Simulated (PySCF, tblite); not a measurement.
**C₃H₁₀GeOSi: geometry, infrared bands and NMR shifts**

Wanted: the infrared bands and NMR shifts of C₃H₁₀GeOSi (`C[C@@H]1[SiH2][C@@H]1[O][GeH3]`), by calculation.

The runs use tblite 0.8.0 and PySCF 2.14.0, with density-fitted response routines of our own; the level of theory stands in each step. All values are computed, except where a source is named. Atoms count from 0, in the outputs and in this text.

### 1 Starting geometry

16 atoms, charge 0, multiplicity 1; geometry from: force field or distance geometry start.

Bonds of the start (Å): C0–C1 1.52, C1–Si2 1.89, Si2–C3 1.89, C3–O4 1.39, O4–Ge5 1.79, C3–C1 1.50, C0–H6 1.10, C0–H7 1.11, C0–H8 1.11, C1–H9 1.12, Si2–H10 1.47, Si2–H11 1.47, C3–H12 1.13, Ge5–H13 1.55, Ge5–H14 1.55, Ge5–H15 1.56.

### 2 Geometry optimisation with GFN2-xTB

The job: settings as JSON, then the geometry in Å.

```
{"job": {"kind": "relax", "xc": "GFN2-xTB", "basis": "xTB"}, "charge": 0, "multiplicity": 1}
C     -1.811700    -0.437800    -1.216100
C     -1.449500    -0.194800     0.240000
Si    -0.652000     1.489000     0.585000
C     -0.003400    -0.283100     0.612200
O      0.834100    -0.616900    -0.451000
Ge     2.520200    -0.375900     0.102200
H     -1.803000    -1.521100    -1.431000
H     -2.842000    -0.050800    -1.386900
H     -1.127400     0.077400    -1.918500
H     -2.159900    -0.549200     1.032600
H     -0.032000     2.190400    -0.548600
H     -0.691200     1.995100     1.963400
H      0.165500    -0.802000     1.603800
H      2.829200    -1.336500     1.281700
H      3.498000    -0.668400    -1.058500
H      2.717500     1.093400     0.578300
```

Run with:

```console
> OMP_NUM_THREADS=1 python probes_run.py task.json out
```

The driver reads the jobs from task.json and runs them one after another.

Standard output:

```text
step      E/eV     max force
  0    -521.95352    1.395
  1    -522.07713    1.086
  2    -522.18353    0.817
  3    -522.22310    0.558
  4    -522.24583    0.346
  5    -522.25859    0.284
  6    -522.27524    0.334
  7    -522.28757    0.291
  8    -522.29820    0.278
  9    -522.30722    0.210
 10    -522.31582    0.235
 11    -522.32287    0.212
 12    -522.32852    0.189
 13    -522.33354    0.196
 14    -522.33850    0.205
 15    -522.34279    0.141
 16    -522.34585    0.135
 17    -522.34825    0.114
 18    -522.35122    0.152
 19    -522.35548    0.171
 20    -522.36064    0.158
 21    -522.36571    0.177
 22    -522.37029    0.145
 23    -522.37448    0.168
 24    -522.37835    0.178
 25    -522.38186    0.153
 26    -522.38506    0.116
 27    -522.38809    0.141
 28    -522.39078    0.130
 29    -522.39278    0.096
 30    -522.39426    0.119
 31    -522.39571    0.109
 32    -522.39731    0.122
 33    -522.39882    0.097
 34    -522.40007    0.090
 35    -522.40123    0.095
 36    -522.40256    0.097
 37    -522.40408    0.101
 38    -522.40554    0.091
 39    -522.40685    0.081
 40    -522.40816    0.095
 41    -522.40948    0.111
 42    -522.41054    0.071
 43    -522.41128    0.069
 44    -522.41185    0.065
 45    -522.41241    0.071
 46    -522.41287    0.056
 47    -522.41315    0.041
 48    -522.41331    0.031
 49    -522.41344    0.043
 50    -522.41357    0.046
 51    -522.41369    0.028
 52    -522.41379    0.029
 53    -522.41387    0.022
 54    -522.41394    0.023
 55    -522.41400    0.019
 56    -522.41405    0.024
 57    -522.41410    0.021
 58    -522.41416    0.021
 59    -522.41422    0.023
 60    -522.41428    0.020
 61    -522.41434    0.018
 62    -522.41439    0.026
 63    -522.41445    0.026
 64    -522.41452    0.022
 65    -522.41459    0.022
 66    -522.41464    0.014
 67    -522.41467    0.015
 68    -522.41469    0.014
 69    -522.41471    0.013
 70    -522.41475    0.015
 71    -522.41479    0.019
 72    -522.41483    0.015
 73    -522.41486    0.011
 74    -522.41488    0.012
 75    -522.41491    0.017
 76    -522.41495    0.021
 77    -522.41499    0.016
 78    -522.41503    0.016
 79    -522.41509    0.021
 80    -522.41517    0.041
 81    -522.41531    0.058
 82    -522.41550    0.055
 83    -522.41567    0.029
 84    -522.41579    0.023
 85    -522.41588    0.025
 86    -522.41597    0.034
 87    -522.41604    0.025
 88    -522.41608    0.012
 89    -522.41611    0.012
 90    -522.41614    0.018
 91    -522.41619    0.026
 92    -522.41627    0.031
 93    -522.41639    0.029
 94    -522.41650    0.023
 95    -522.41656    0.019
 96    -522.41661    0.019
 97    -522.41665    0.017
 98    -522.41673    0.019
 99    -522.41682    0.024
100    -522.41698    0.030
101    -522.41713    0.030
102    -522.41729    0.025
103    -522.41740    0.016
104    -522.41744    0.016
105    -522.41747    0.012
106    -522.41749    0.018
107    -522.41753    0.018
108    -522.41759    0.022
109    -522.41764    0.017
110    -522.41767    0.011
111    -522.41770    0.010
112    -522.41772    0.012
113    -522.41777    0.022
114    -522.41785    0.032
115    -522.41799    0.035
116    -522.41811    0.031
117    -522.41821    0.027
118    -522.41830    0.029
119    -522.41838    0.033
120    -522.41848    0.035
121    -522.41860    0.038
122    -522.41874    0.042
123    -522.41886    0.048
124    -522.41900    0.048
125    -522.41917    0.044
126    -522.41933    0.041
127    -522.41950    0.043
128    -522.41969    0.047
129    -522.41989    0.038
130    -522.42004    0.028
131    -522.42012    0.029
132    -522.42022    0.031
133    -522.42031    0.024
134    -522.42040    0.027
135    -522.42046    0.021
136    -522.42052    0.026
137    -522.42060    0.028
138    -522.42068    0.024
139    -522.42076    0.023
140    -522.42081    0.018
141    -522.42086    0.016
142    -522.42091    0.016
143    -522.42098    0.022
144    -522.42103    0.023
145    -522.42111    0.027
146    -522.42121    0.034
147    -522.42137    0.038
148    -522.42144    0.071
149    -522.42181    0.032
150    -522.42213    0.037
151    -522.42103    0.168
152    -522.42284    0.055
153    -522.42339    0.052
154    -522.41910    0.311
155    -522.42327    0.090
156    -522.42144    0.154
157    -522.42531    0.058
158    -522.42838    0.126
159    -522.42642    0.280
160    -522.43196    0.166
161    -522.43479    0.084
162    -522.44029    0.107
163    -522.44194    0.274
164    -522.44718    0.142
165    -522.44996    0.095
166    -522.45082    0.175
167    -522.45362    0.061
168    -522.45443    0.079
169    -522.45519    0.072
170    -522.45597    0.055
171    -522.45641    0.057
172    -522.45699    0.053
173    -522.45737    0.043
174    -522.45793    0.060
175    -522.45847    0.051
176    -522.45929    0.049
177    -522.45981    0.065
178    -522.46024    0.071
179    -522.46076    0.061
180    -522.46131    0.040
181    -522.46188    0.039
182    -522.46212    0.034
183    -522.46242    0.040
184    -522.46261    0.032
185    -522.46282    0.026
186    -522.46296    0.029
187    -522.46308    0.028
188    -522.46326    0.025
189    -522.46349    0.027
190    -522.46367    0.034
191    -522.46384    0.031
192    -522.46401    0.039
193    -522.46419    0.037
194    -522.46442    0.040
195    -522.46471    0.045
196    -522.46519    0.042
197    -522.46556    0.038
198    -522.46612    0.042
199    -522.46654    0.053
200    -522.46667    0.069
201    -522.46707    0.046
202    -522.46727    0.040
203    -522.46776    0.032
204    -522.46796    0.032
205    -522.46826    0.028
206    -522.46844    0.032
207    -522.46857    0.039
208    -522.46867    0.022
209    -522.46874    0.015
210    -522.46883    0.020
211    -522.46887    0.016
212    -522.46894    0.012
213    -522.46897    0.008
```

Relaxation path: (not every step is listed)

```
step  energy from step 0 (eV)  largest force (eV/Å)
   0                   0.0000                1.3946
   1                  -0.1236                1.0861
   2                  -0.2300                0.8167
   3                  -0.2696                0.5584
   4                  -0.2923                0.3463
   5                  -0.3051                0.2840
   6                  -0.3217                0.3342
   7                  -0.3340                0.2913
   8                  -0.3447                0.2784
  28                  -0.4373                0.1301
  48                  -0.4598                0.0314
  68                  -0.4612                0.0140
  88                  -0.4626                0.0118
 108                  -0.4641                0.0220
 128                  -0.4662                0.0469
 148                  -0.4679                0.0708
 168                  -0.5009                0.0787
 188                  -0.5097                0.0253
 208                  -0.5151                0.0216
 209                  -0.5152                0.0146
 210                  -0.5153                0.0203
 211                  -0.5154                0.0160
 212                  -0.5154                0.0122
 213                  -0.5154                0.0081
```

Distances of close pairs at the start and the end, largest changes first:

```
   bond  before (Å)  after (Å)  change (Å)
Ge5–H14       1.546      1.489      -0.057
 O4–Ge5       1.791      1.734      -0.057
Ge5–H15       1.557      1.509      -0.048
Ge5–H13       1.552      1.507      -0.046
  C1–C3       1.496      1.541      +0.045
 C3–H12       1.132      1.090      -0.042
  C1–H9       1.122      1.087      -0.035
  C0–H7       1.114      1.089      -0.025
```

The end geometry stands in the next job.

### 3 Infrared spectrum with GFN2-xTB

The job: settings as JSON, then the geometry in Å.

```
{"job": {"kind": "ir", "xc": "GFN2-xTB", "basis": "xTB"}, "charge": 0, "multiplicity": 1}
C     -1.336970    -0.228273    -1.295951
C     -1.419696    -0.058650     0.201546
Si    -0.564047     1.352853     1.120524
C     -0.221840    -0.507593     1.061125
O      0.881503    -1.108441     0.449287
Ge     2.286815    -0.404131    -0.283295
H     -1.317200    -1.288050    -1.553338
H     -2.198862     0.226850    -1.780982
H     -0.435031     0.231483    -1.696609
H     -2.365793    -0.422581     0.593152
H      0.336079     2.191696     0.344070
H     -1.146929     1.888278     2.336022
H     -0.509233    -1.117729     1.916819
H      2.932265     0.578844     0.658737
H      3.105672    -1.627451    -0.505218
H      1.965668     0.301838    -1.577298
```

Standard output:

```text
mode    cm-1     km/mol
  1      63.0      0.97
  2     102.8      0.43
  3     111.8      0.33
  4     160.8      1.61
  5     215.6      2.68
  6     229.5      0.61
  7     315.9      0.86
  8     417.0      0.06
  9     446.2     50.26
 10     482.8    101.63
 11     510.6    102.34
 12     570.5    102.12
 13     590.0     64.45
 14     615.5    138.65
 15     659.3     32.20
 16     707.6     89.91
 17     711.9     27.65
 18     760.0    275.32
 19     796.7    173.32
 20     834.3    129.86
 21     862.8    117.08
 22     949.4     36.06
 23     976.0      9.99
 24    1041.0     71.75
 25    1107.3      5.92
 26    1135.1     39.30
 27    1193.1     44.51
 28    1286.9     12.41
 29    1312.5      8.94
 30    1407.3      1.57
 31    1492.2      1.95
 32    1494.4      4.87
 33    1891.9    122.80
 34    1947.3    530.57
 35    2085.3    401.32
 36    2321.5    199.38
 37    2370.1    377.22
 38    2937.8     47.78
 39    2989.4     20.67
 40    2992.9     39.98
 41    3014.1     64.25
 42    3019.0     26.12
```

Which atoms move in the most intense modes:

```
cm⁻¹  km/mol                                  atoms
 616   138.7  H14 37 %, H15 20 %, O4 14 %, H13 13 %
 760   275.3           H14 41 %, H13 32 %, H15 20 %
 797   173.3           H14 55 %, H15 26 %, H13 16 %
 834   129.9                     H15 49 %, H13 44 %
1947   530.6                     H13 59 %, H15 39 %
2085   401.3                               H14 94 %
2322   199.4                               H10 94 %
2370   377.2                               H11 93 %
```

### 4 Shielding tensors: PBE0/pcSseg-1

Settings changed since step 3:

```diff
@@ -1,2 +1,2 @@
-{"job": {"kind": "ir", "xc": "GFN2-xTB", "basis": "xTB"}, "charge": 0, "multiplicity": 1}
+{"job": {"kind": "nmr", "xc": "PBE0", "basis": "pcSseg-1"}, "charge": 0, "multiplicity": 1}
 C     -1.336970    -0.228273    -1.295951
```

With the program's defaults for keys left out, this is: GIAO PBE0/pcSseg-1 NMR shielding, non-relativistic, gas phase.

Standard output:

```text
coarse grid: 59272 points
cycle   1  E = -2560.9871541230  dE = -5.323e-03  |g| = 1.103e+00  |ddm| = 3.694e+00
cycle   2  E = -2560.6701939857  dE =  3.170e-01  |g| = 1.636e+00  |ddm| = 2.119e+00
cycle   3  E = -2561.1103954169  dE = -4.402e-01  |g| = 3.183e-01  |ddm| = 1.753e+00
cycle   4  E = -2561.1290387242  dE = -1.864e-02  |g| = 7.535e-02  |ddm| = 3.131e-01
cycle   5  E = -2561.1297310516  dE = -6.923e-04  |g| = 1.484e-02  |ddm| = 6.514e-02
cycle   6  E = -2561.1297753755  dE = -4.432e-05  |g| = 6.762e-03  |ddm| = 2.076e-02
cycle   7  E = -2561.1297856600  dE = -1.028e-05  |g| = 1.031e-03  |ddm| = 6.811e-03
cycle   8  E = -2561.1297858949  dE = -2.349e-07  |g| = 4.548e-04  |ddm| = 1.604e-03
final grid: 123520 points
cycle   9  E = -2561.1297658785  dE = -1.241e-08  |g| = 7.043e-04  |ddm| = 1.936e-03
cycle  10  E = -2561.1297657229  dE =  1.556e-07  |g| = 1.053e-03  |ddm| = 1.742e-03
cycle  11  E = -2561.1297659990  dE = -2.762e-07  |g| = 5.569e-05  |ddm| = 1.074e-03
cycle  12  E = -2561.1297659998  dE = -7.449e-10  |g| = 1.344e-05  |ddm| = 7.197e-05
converged SCF energy = -2561.1297659998

GIAO shielding tensors (ppm)
atom      isotropic    diamagn.    paramagn.     s11        s22        s33       span
  0 C      174.253     245.426     -71.173    164.651    173.833    184.274     19.623
  1 C      173.149     257.205     -84.056    141.471    168.942    209.033     67.562
  2 Si     495.989     882.152    -386.163    380.407    429.871    677.688    297.281
  3 C      123.808     245.937    -122.130     70.747    104.677    195.999    125.252
  4 O      346.828     401.880     -55.052    287.259    364.227    388.996    101.737
  5 Ge    1400.449    2756.732   -1356.284   1259.273   1300.745   1641.328    382.055
  6 H       29.945      29.896       0.049     25.115     27.302     37.417     12.302
  7 H       29.937      28.716       1.221     25.236     27.202     37.372     12.136
  8 H       30.745      31.497      -0.752     25.827     30.669     35.739      9.911
  9 H       30.543      31.950      -1.407     24.131     27.693     39.805     15.674
 10 H       29.091      31.370      -2.279     24.090     28.965     34.216     10.126
 11 H       29.193      30.509      -1.315     23.831     25.729     38.019     14.188
 12 H       27.122      30.765      -3.643     20.980     26.863     33.523     12.543
 13 H       26.988      28.971      -1.983     20.933     22.924     37.108     16.175
 14 H       27.045      28.815      -1.769     19.785     22.355     38.996     19.211
 15 H       26.914      29.552      -2.638     19.564     24.368     36.810     17.246
```

Wall time 54 s (1 thread of Arm Neoverse N1, shared host); peak memory 0.97 GiB.

Shifts follow as δ = σ(reference) − σ, with reference shieldings (ppm) from runs at the same level and on the same kind of geometry: ¹H TMS 31.72, ¹³C TMS 186.9, ²⁹Si TMS 349.2, ¹⁷O H2O 336.1, ⁷³Ge GeMe4 1331. The references are single molecules in the gas phase, so shifts against H2O, NH3, PH3, H3PO4 or CFCl3 are not on the usual liquid scales and can be off by tens of ppm. Atoms listed in one row are averaged.

```
        atoms                                                environment  σ (ppm)  δ (ppm)
           C3                                 three-membered-ring carbon    123.8     63.1
           C1                                 three-membered-ring carbon    173.1     13.8
           C0                                              methyl carbon    174.3     12.7
H13, H14, H15                        hydrogen on a germanium bonded to O    26.98     4.73
          H12                   hydrogen on a three-membered-ring carbon    27.12     4.60
          H10  hydrogen on a silicon bonded to 2 C, in a 3-membered ring    29.09     2.63
          H11  hydrogen on a silicon bonded to 2 C, in a 3-membered ring    29.19     2.52
   H6, H7, H8                                hydrogen on a methyl carbon    30.21     1.51
           H9                   hydrogen on a three-membered-ring carbon    30.54     1.17
          Si2           silicon bonded to 2 C, 2 H, in a 3-membered ring    496.0   -146.8
           O4                                     oxygen bonded to C, Ge    346.8    -10.7
          Ge5                                 germanium bonded to O, 3 H     1400      -69
```

Charges from the same density, by scheme (e):

```
atoms  Mulliken    IAO  Hirshfeld  ESP fit
   C0     -0.19  -0.40      -0.12    -0.38
   C1     -0.50  -0.36      -0.12    -0.04
  Si2      0.44   0.55       0.27     0.01
   C3     -0.01  -0.14      -0.05    -0.07
   O4     -0.70  -0.60      -0.23    -0.35
  Ge5      0.52   0.74       0.38     0.37
```

Mayer bond orders: C0–C1 1.04, C1–Si2 0.91, Si2–C3 0.94, C3–O4 0.92, O4–Ge5 0.81, C3–C1 0.85.

Ring of atoms C1, Si2, C3: NICS(0) -24.6, NICS(1) -7.7, NICS(1)zz -15.5 ppm (means of both faces; NICS(1) differs between them: -9.6 and -5.9).

The two faces differ (NICS(1)zz -19.6 and -11.3 ppm).

In rings of three or four atoms NICS is ruled by the nearby σ bonds, so it says little on aromaticity.

### 5 Results

```
                                                              quantity                                   value
                             strongest single infrared mode (GFN2-xTB)                   1947 cm⁻¹, 531 km/mol
                                          zero-point energy (GFN2-xTB)                           70.2 kcal/mol
                                ¹³C shifts against TMS (PBE0/pcSseg-1)                    63.1, 13.8, 12.7 ppm
¹H shifts against TMS (PBE0/pcSseg-1, means over atoms taken as alike)  4.73, 4.60, 2.63, 2.52, 1.51, 1.17 ppm
                               ²⁹Si shifts against TMS (PBE0/pcSseg-1)                              -146.8 ppm
                                ¹⁷O shifts against H2O (PBE0/pcSseg-1)                               -10.7 ppm
                             ⁷³Ge shifts against GeMe4 (PBE0/pcSseg-1)                                 -69 ppm
```

Relaxing lowered the energy by 0.515 eV in 213 steps; the close pair that moved most is Ge5–H14, from 1.546 to 1.489 Å. All 42 modes are real, so the xTB geometry is a minimum. The strongest single mode, at 1947 cm⁻¹, moves mainly H13 and H15. GFN2-xTB is a fitted tight-binding method: band positions and strengths are rough. Its intensities can rank the bands wrongly. At PBE0/pcSseg-1: Shielding is most anisotropic at Ge5 (span 382 ppm, paramagnetic term -1356 ppm). Spin-orbit coupling is left out, which matters for shieldings and couplings at and beside the heavy atoms.
